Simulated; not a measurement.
**BiB: one cell under several functionals**

How much do pressure and electronic structure of BiB hang on the functional? The cell is held and solved under LDA, PBEsol, r²SCAN. Some runs scale the volume too.

Program: an electronic-structure code. Level of theory: DFT, scalar-relativistic, functionals as named in each step. These are calculated values, not measurements.

1 further run of the same task is left out (set aside as unsound or not needed).

## (1) Starting point

The structure is cubic, space group Fm-3m (No. 225). Conventional cell: a = 5.276 Å, b = 5.276 Å, c = 5.276 Å, α = 90.00°, β = 90.00°, γ = 90.00°. Around B (site symmetry m-3m) lie 6 Bi at 2.64 Å. Bi (site symmetry m-3m) is surrounded by 6 B at 2.64 Å.

Coordinates:

```cif
data_structure
_symmetry_space_group_name_H-M 'Fm-3m'
_symmetry_Int_Tables_number 225
_cell_length_a 5.2762
_cell_length_b 5.2762
_cell_length_c 5.2762
_cell_angle_alpha 90.000
_cell_angle_beta 90.000
_cell_angle_gamma 90.000
_cell_volume 146.88
loop_
_atom_site_label
_atom_site_type_symbol
_atom_site_symmetry_multiplicity
_atom_site_Wyckoff_symbol
_atom_site_fract_x
_atom_site_fract_y
_atom_site_fract_z
_atom_site_occupancy
B1 B 4 a 0.00000 0.00000 0.00000 1
Bi1 Bi 4 b 0.50000 0.00000 0.00000 1
```

The file gives the conventional cell by its symmetry; the runs use the cell typed in the input.

Atoms are numbered in the order of the input: B1, Bi2.

## (2) LDA, LAPW

Contents of input.yaml:

```yaml
crystal:
  lattice:
    - [0.0, 2.6380753196, 2.6380753196]
    - [2.6380753196, 0.0, 2.6380753196]
    - [2.6380753196, 2.6380753196, 0.0]
  atoms:
    - { symbol: B, position: [0.0, 0.0, 0.0] }
    - { symbol: Bi, position: [0.5, 0.5, 0.5] }
kpoints:
  mp_grid: { grid: [12, 12, 12] }
  band_path:
    path:
      - [0.0, 0.0, 0.0]
      - [0.5, 0.0, 0.5]
      - [0.625, 0.25, 0.625]
      - [0.375, 0.375, 0.75]
      - [0.0, 0.0, 0.0]
      - [0.5, 0.5, 0.5]
      - [0.5, 0.25, 0.75]
      - [0.5, 0.0, 0.5]
    npoints: 5
scf:
  occupations: { method: fermi_dirac, width: 0.05 }
hamiltonian:
  xc: lda
  pseudopotentials: { kind: all_electron, lapw: { basis_error: 0.001 } }
output:
  forces: true
  stress: true
  eigenvalues: true
```

Launch:

```
dft run input.yaml --threads 1 --pin off --max-ram 2048MiB --backend cpu --events-out ev --progress --plain --runs-dir out
```

The program printed, cut to the lines that bear on the results:

```text
LAPW: plane waves up to 7.324 Å⁻¹, error target 1.0e-3 eV per atom; small_component_spin mean_spin; B in spheres of 1.077 Å, 5 of its electrons in bands, Dirac shells []; Bi in spheres of 1.561 Å, 37 of its electrons in bands, Dirac shells []
[...]
Pseudopotentials: kind: all_electron
Pseudopotential: B, LAPW, valence charge 5, Koelling and Harmon's equation, gaussian nucleus
Pseudopotential: Bi, LAPW, valence charge 37, Koelling and Harmon's equation, gaussian nucleus
Functional definition: SPW92
[...]
Crystal: 2 atoms, lattice volume = 36.719 Å³
Basis set: ecut = 204.35620867685205 eV, 259 PW (Γ), exchange–correlation at level 2
Bands: 26, of which v1, the nominal top of the filled ones, is band 21 counted from 1 (20 counted from 0)
Symmetry: 48 space group operations
Space group: Fm-3m (ITA 225), of the structure as read, at distance tolerance 3.3e-5 Å
k-points: 72 of 1728
[...]
SCF iter   1: F=—  HF=-586063.565394 eV  |F-HF|=—  |Δ(HF+E_count)|=         —  Δρ=3.85e-2  dr2=9.81e-1  ethr=2.34e-3  ⟨swp⟩=2.0  Hψ=11640  notcnv=0
[...]
SCF iter   9: F=-586063.187406 eV  HF=-586063.187406 eV  |F-HF|=3.14e-9  |Δ(HF+E_count)|=   1.16e-9  Δρ=8.41e-6  dr2=3.89e-8  ethr=5.29e-10  ⟨swp⟩=2.0  Hψ=5623  notcnv=0
[...]
NSCF: frozen V_eff on 36 k-points
SCF converged after 9 iterations
Free energy (F): -586063.187406 eV
[...]
E sigma→0 (E₀):  -586063.183086 eV
Entropy (-TS):   -0.008640 eV (-4.320 meV/atom)
Fermi energy:    15.218888 eV
[...]
--- Forces (eV/Å), atoms counted from 1 ---
  atom   1  B     -0.00000000     0.00000000    -0.00000000
  atom   2  Bi    -0.00000000     0.00000000    -0.00000000
[...]
--- Stress (GPa, compression-positive) ---
       -5.165509      -0.000000      -0.000000
       -0.000000      -5.165509      -0.000000
       -0.000000      -0.000000      -5.165509
  P = ⅓ Tr σ = -5.1655 GPa (-51.655 kbar)
--- Band table (eV; the first three rows and the last of 72) ---
  k-point 0: bands = ["-157.1384", "-137.9288", "-133.1630", "-133.1611", "-133.1611", "-133.1611", "-133.1596", "-133.1596", "-133.1596", "-76.0500", "-76.0500", "-76.0500", "-7.4903", "-7.4903", "-7.4903", "-7.4654", "-7.4654", "1.1065", "15.1473", "15.1473", "15.1473", "15.2931", [...]
[...]
```

It took 17 s on 1 thread of Arm Neoverse V1, shared host; peak memory 0.33 GiB.

Read from it: pressure -5.17 GPa; no gap.

## (3) LDA, PAW

Edit input.yaml of step 2 so:

```diff
@@ -25,3 +25,3 @@
   xc: lda
-  pseudopotentials: { kind: all_electron, lapw: { basis_error: 0.001 } }
+  pseudopotentials: { kind: paw }
 output:
@@ -30 +30,6 @@
   eigenvalues: true
+  efg: { contact_densities: true }
+  write_density: true
+  write_potential: true
+  elf: true
+  volumetric_format: npy
```

Launch:

```
dft run input.yaml --threads 1 --pin off --max-ram 2048MiB --backend cpu --events-out ev --progress --plain --runs-dir out
```

The program printed, cut to the lines that bear on the results:

```text
Bi: output.efg is read without spin–orbit coupling, which moves field gradients at and beside such atoms by some per cent and up to a factor of two; PAW files take it under magnetization.noncollinear and magnetization.spin_orbit
[...]
Pseudopotentials: kind: paw
Pseudopotential: B, paw, valence charge 3, recommended cutoff 420 eV (normal)
Pseudopotential: Bi, paw, valence charge 15, recommended cutoff 420 eV (normal)
[... 1 set-up line as earlier in the session ...]
[...]
Crystal: 2 atoms, lattice volume = 36.719 Å³
Basis set: ecut = 420 eV, 725 PW (Γ)
Bands: 13, of which v1, the nominal top of the filled ones, is band 9 counted from 1 (8 counted from 0)
[... 2 set-up lines as earlier in the session ...]
k-points: 72 of 1728
[...]
--- Forces (eV/Å), atoms counted from 1 ---
  atom   1  B     -0.00000000     0.00000000    -0.00000000
  atom   2  Bi     0.00000000    -0.00000000     0.00000000
[...]
--- Stress (GPa, compression-positive) ---
       -5.196660      -0.000000      -0.000000
       -0.000000      -5.196660      -0.000000
        0.000000       0.000000      -5.196660
  P = ⅓ Tr σ = -5.1967 GPa (-51.967 kbar)
--- PAW observables at the nuclei: V_zz in 10²¹ V/m², potentials from the cell's mean, atoms counted from 1 ---
  atom   1  B  V_zz =    -0.000000   η = 0.0000   by run symmetry: forbidden
            electrostatic potential = -330.098861 V   contact ρ = 478.546003 e/Å³
  atom   2  Bi V_zz =    +0.000000   η = 0.0000   by run symmetry: forbidden
            electrostatic potential = -17832.878514 V   contact ρ = 17837438.155152 e/Å³
--- Band table (eV; the first three rows and the last of 72) ---
  k-point 0: bands = ["-11.0361", "-11.0361", "-11.0361", "-11.0104", "-11.0104", "-2.4518", "11.5908", "11.5908", "11.5908", "11.7351", "18.1011", "18.1011", "18.1011"]
[...]
```

Wall time 5 s (1 thread of Arm Neoverse V1, shared host); peak memory 0.38 GiB.

This run gives: pressure -5.20 GPa; no gap.

## (4) LDA, LAPW, volume × 0.96

Contents of input.yaml:

```yaml
crystal:
  lattice:
    - [0.0, 2.6024212825, 2.6024212825]
    - [2.6024212825, 0.0, 2.6024212825]
    - [2.6024212825, 2.6024212825, 0.0]
  atoms:
    - { symbol: B, position: [0.0, 0.0, 0.0] }
    - { symbol: Bi, position: [0.5, 0.5, 0.5] }
kpoints:
  mp_grid: { grid: [12, 12, 12] }
scf:
  occupations: { method: fermi_dirac, width: 0.05 }
hamiltonian:
  xc: lda
  pseudopotentials: { kind: all_electron, lapw: { basis_error: 0.001 } }
output:
  forces: true
  stress: true
  eigenvalues: true
```

Launch:

```
dft run input.yaml --threads 1 --pin off --max-ram 2048MiB --backend cpu --events-out ev --progress --plain --runs-dir out
```

The program printed, cut to the lines that bear on the results:

```text
LAPW: plane waves up to 7.434 Å⁻¹, error target 1.0e-3 eV per atom; small_component_spin mean_spin; B in spheres of 1.059 Å, 5 of its electrons in bands, Dirac shells []; Bi in spheres of 1.543 Å, 37 of its electrons in bands, Dirac shells []
[...]
[... 4 set-up lines as earlier in the session ...]
[...]
Crystal: 2 atoms, lattice volume = 35.250 Å³
Basis set: ecut = 210.53857111822433 eV, 259 PW (Γ), exchange–correlation at level 2
Bands: 26, of which v1, the nominal top of the filled ones, is band 21 counted from 1 (20 counted from 0)
[... 2 set-up lines as earlier in the session ...]
k-points: 72 of 1728
[...]
SCF iter   1: F=—  HF=-586063.639048 eV  |F-HF|=—  |Δ(HF+E_count)|=         —  Δρ=4.18e-2  dr2=1.08e0  ethr=2.57e-3  ⟨swp⟩=2.0  Hψ=11644  notcnv=0
[...]
SCF iter   9: F=-586063.220261 eV  HF=-586063.220261 eV  |F-HF|=1.05e-9  |Δ(HF+E_count)|=   3.61e-9  Δρ=7.80e-6  dr2=3.19e-8  ethr=4.24e-10  ⟨swp⟩=2.0  Hψ=5582  notcnv=0
[...]
SCF converged after 9 iterations
Free energy (F): -586063.220261 eV
[...]
E sigma→0 (E₀):  -586063.215948 eV
Entropy (-TS):   -0.008626 eV (-4.313 meV/atom)
Fermi energy:    16.056477 eV
[...]
--- Forces (eV/Å), atoms counted from 1 ---
  atom   1  B     -0.00000000     0.00000000    -0.00000000
  atom   2  Bi     0.00000000    -0.00000000     0.00000000
[...]
--- Stress (GPa, compression-positive) ---
       -1.865884      -0.000000      -0.000000
       -0.000000      -1.865884      -0.000000
       -0.000000      -0.000000      -1.865884
  P = ⅓ Tr σ = -1.8659 GPa (-18.659 kbar)
--- Band table (eV; the first three rows and the last of 72) ---
[... band rows left out ...]
[...]
```

Run time: 14 s. Hardware: 1 thread of Arm Neoverse V1, shared host; peak memory 0.33 GiB.

Result: pressure -1.87 GPa; no gap.

## (5) LDA, PAW, volume × 0.96

Edit input.yaml of step 4 so:

```diff
@@ -14,3 +14,3 @@
   xc: lda
-  pseudopotentials: { kind: all_electron, lapw: { basis_error: 0.001 } }
+  pseudopotentials: { kind: paw }
 output:
@@ -19 +19,6 @@
   eigenvalues: true
+  efg: { contact_densities: true }
+  write_density: true
+  write_potential: true
+  elf: true
+  volumetric_format: npy
```

Launch:

```
dft run input.yaml --threads 1 --pin off --max-ram 2048MiB --backend cpu --events-out ev --progress --plain --runs-dir out
```

The program printed, cut to the lines that bear on the results:

```text
Bi: output.efg is read without spin–orbit coupling, which moves field gradients at and beside such atoms by some per cent and up to a factor of two; PAW files take it under magnetization.noncollinear and magnetization.spin_orbit
[...]
[... 4 set-up lines as earlier in the session ...]
[...]
Crystal: 2 atoms, lattice volume = 35.250 Å³
Basis set: ecut = 420 eV, 701 PW (Γ)
Bands: 13, of which v1, the nominal top of the filled ones, is band 9 counted from 1 (8 counted from 0)
[... 2 set-up lines as earlier in the session ...]
k-points: 72 of 1728
[...]
--- Forces (eV/Å), atoms counted from 1 ---
  atom   1  B     -0.00000000    -0.00000000    -0.00000000
  atom   2  Bi     0.00000000    -0.00000000     0.00000000
[...]
--- Stress (GPa, compression-positive) ---
       -1.897152      -0.000000      -0.000000
       -0.000000      -1.897152      -0.000000
        0.000000      -0.000000      -1.897152
  P = ⅓ Tr σ = -1.8972 GPa (-18.972 kbar)
--- PAW observables at the nuclei: V_zz in 10²¹ V/m², potentials from the cell's mean, atoms counted from 1 ---
  atom   1  B  V_zz =    +0.000000   η = 0.0000   by run symmetry: forbidden
            electrostatic potential = -331.023267 V   contact ρ = 478.405258 e/Å³
  atom   2  Bi V_zz =    +0.000000   η = 0.0000   by run symmetry: forbidden
            electrostatic potential = -17833.712026 V   contact ρ = 17837415.164195 e/Å³
--- Band table (eV; the first three rows and the last of 72) ---
  k-point 0: bands = ["-10.3962", "-10.3962", "-10.3962", "-10.3668", "-10.3668", "-2.1065", "12.2341", "12.2341", "12.2341", "12.8052", "19.0486", "19.0486", "19.0486"]
[...]
```

It took 4.3 s on 1 thread of Arm Neoverse V1, shared host; peak memory 0.38 GiB.

Result: pressure -1.90 GPa; no gap.

[end of part 1 of 2]
